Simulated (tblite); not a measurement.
# doublet C3H5B+: GFN1-xTB

Aim: energy and forces of doublet C3H5B+. Input form: a Python script.

The calculation is run with tblite 0.8.0.

16 further runs of the same task are left out: 16 set aside as unsound or not needed.

## Step 1: The structure to begin with

C3H5B+: 9 atoms, total charge +1, spin state doublet. SMILES of the parent species: `BC1C=C1`. The shape is that of a GFN2-xTB optimisation. That shape belongs to the parent species and isn't relaxed for this state.

Bond lengths: B1–C2 1.530 Å, C2–C3 1.539 Å, C2–C4 1.540 Å, C3–C4 1.283 Å, B1–H5 1.170 Å, B1–H6 1.171 Å, C2–H7 1.092 Å, C3–H8 1.060 Å, C4–H9 1.060 Å. Some angles: B1–C2–C3 121.0°, B1–C2–C4 120.8°, C3–C2–C4 49.3°, C2–C3–C4 65.4°, C2–C4–C3 65.3°, B1–C2–H7 119.0°, C3–C2–H7 114.0°, C4–C2–H7 114.0°, C2–B1–H5 120.4°, C2–B1–H6 119.6°.

## Step 2: Energy and gradient at GFN1-xTB

input.xyz reads:

```xyz
9

B     -0.530390     1.176660    -0.655140
C      0.470150     0.114350    -0.195300
C      0.017640    -1.327330     0.094460
C      0.272870    -0.627910     1.139530
H     -0.181530     2.065830    -1.331080
H     -1.651510     1.095770    -0.326530
H      1.513280     0.198290    -0.507530
H     -0.273060    -2.217230    -0.403650
H      0.362540    -0.478440     2.185240
```

job.py reads:

```python
import json
import numpy as np
from tblite.interface import Calculator
from tblite.interface import symbols_to_numbers

symbols = list(map(str, np.loadtxt("input.xyz", skiprows=2, usecols=0, dtype=str, ndmin=1)))
numbers = np.array(symbols_to_numbers(symbols))
positions = np.loadtxt("input.xyz", skiprows=2, usecols=(1, 2, 3), ndmin=2) / 0.52917721

tb = Calculator("GFN1-xTB", numbers, positions, charge=1, uhf=1)
tb.set("accuracy", 0.1)
result = tb.singlepoint()

print(f"E(total): {result.get('energy'):.8f} Eh")
eps = np.atleast_2d(result.get("orbital-energies")) * 27.211386
occ = np.atleast_2d(result.get("orbital-occupations"))
filled = occ.sum(axis=0) if eps.shape[0] == 1 else occ[0]
homo = np.nonzero(filled > 0.5)[0].max()
print("  MO   occupation   energy/eV")
for i in range(max(0, homo - 4), min(eps.shape[1], homo + 5)):
    print(f"{i + 1:4d} {filled[i]:10.4f} {eps[0, i]:12.4f}")
mu = result.get("dipole") * 2.541746
print(f"Dipole moment: {np.linalg.norm(mu):.4f} D, components " + " ".join(f"{c:.4f}" for c in mu))
q = result.get("charges")
g = result.get("gradient")
print("atom     charge      dE/dx        dE/dy        dE/dz   (Eh/bohr)")
for i, s in enumerate(symbols):
    print(f"{s:<2}{i + 1:<3} {q[i]:9.4f} {g[i, 0]:12.7f} {g[i, 1]:12.7f} {g[i, 2]:12.7f}")
print(f"gradient norm {np.linalg.norm(g):.6f} Eh/bohr")
out = {k: np.asarray(result.get(k)).tolist() for k in ("energy", "gradient", "charges", "dipole", "orbital-energies", "orbital-occupations")}
out.update(symbols=symbols, positions=(positions * 0.529177210903).tolist())
json.dump(out, open("results.json", "w"))
```

Started as:

```sh
$ python job.py
```

The program printed:

```text
------------------------------------------------------------
  cycle        total energy    energy error   density error
------------------------------------------------------------
      1     -9.738418370056  -9.9286542E+00   5.7028896E-01
      2     -9.713594153431   2.4824217E-02   3.7460757E-01
      3     -9.584464181380   1.2912997E-01   2.4817740E-01
      4     -9.732224727184  -1.4776055E-01   8.1448209E-02
      5     -9.749514386897  -1.7289660E-02   3.4721911E-02
      6     -9.672883743756   7.6630643E-02   1.4322834E-01
      7     -9.751617984941  -7.8734241E-02   2.3564124E-02
      8     -9.752000411096  -3.8242615E-04   2.1072746E-02
      9     -9.753386926696  -1.3865156E-03   7.4112812E-03
     10     -9.753410659892  -2.3733196E-05   6.8722335E-03
     11     -9.753590821903  -1.8016201E-04   8.7710527E-04
     12     -9.753591228799  -4.0689591E-07   7.7046768E-04
     13     -9.753593017404  -1.7886044E-06   3.8017536E-04
     14     -9.753593394357  -3.7695311E-07   2.2929434E-04
     15     -9.753593583753  -1.8939622E-07   6.8100839E-05
     16     -9.753593601437  -1.7684496E-08   2.3914200E-06
     17     -9.753593601446  -8.4749985E-12   1.8142953E-06
------------------------------------------------------------

 total:                                   0.006 sec
E(total): -9.75359360 Eh
  MO   occupation   energy/eV
   6     2.0000     -20.5196
   7     2.0000     -19.7109
   8     2.0000     -19.1427
   9     1.9167     -18.3455
  10     1.0833     -18.2215
  11     0.0000     -13.9504
  12     0.0000     -13.4223
  13     0.0000      -8.9017
  14     0.0000      -8.7054
Dipole moment: 1.3537 D, components 0.5007 -1.0970 0.6150
atom     charge      dE/dx        dE/dy        dE/dz   (Eh/bohr)
B 1      0.3176    0.0037251   -0.0099517    0.0057231
C 2     -0.0490    0.0053280    0.0497143   -0.0348724
C 3      0.1182    0.0015993   -0.0026116    0.0409625
C 4      0.1180   -0.0114822   -0.0380704   -0.0109902
H 5      0.0262   -0.0059835   -0.0025920    0.0031921
H 6      0.0195    0.0044269    0.0045314   -0.0040758
H 7      0.1536    0.0014226   -0.0064998    0.0040827
H 8      0.1480    0.0020056    0.0070038    0.0045119
H 9      0.1480   -0.0010416   -0.0015240   -0.0085339
gradient norm 0.087011 Eh/bohr
```

Run time: 0.19 s. Hardware: 1 thread of Intel Xeon at 2.70GHz, shared host.

## Step 3: What came out

At GFN1-xTB:

```
                             quantity        value
                         total energy  -9.75359 Eh
HOMO energy (as the program lists it)    -18.22 eV
LUMO energy (as the program lists it)    -13.95 eV
             largest force on an atom   3.135 eV/Å
```

Mulliken charges run from -0.05 on C2 to +0.32 on B1.
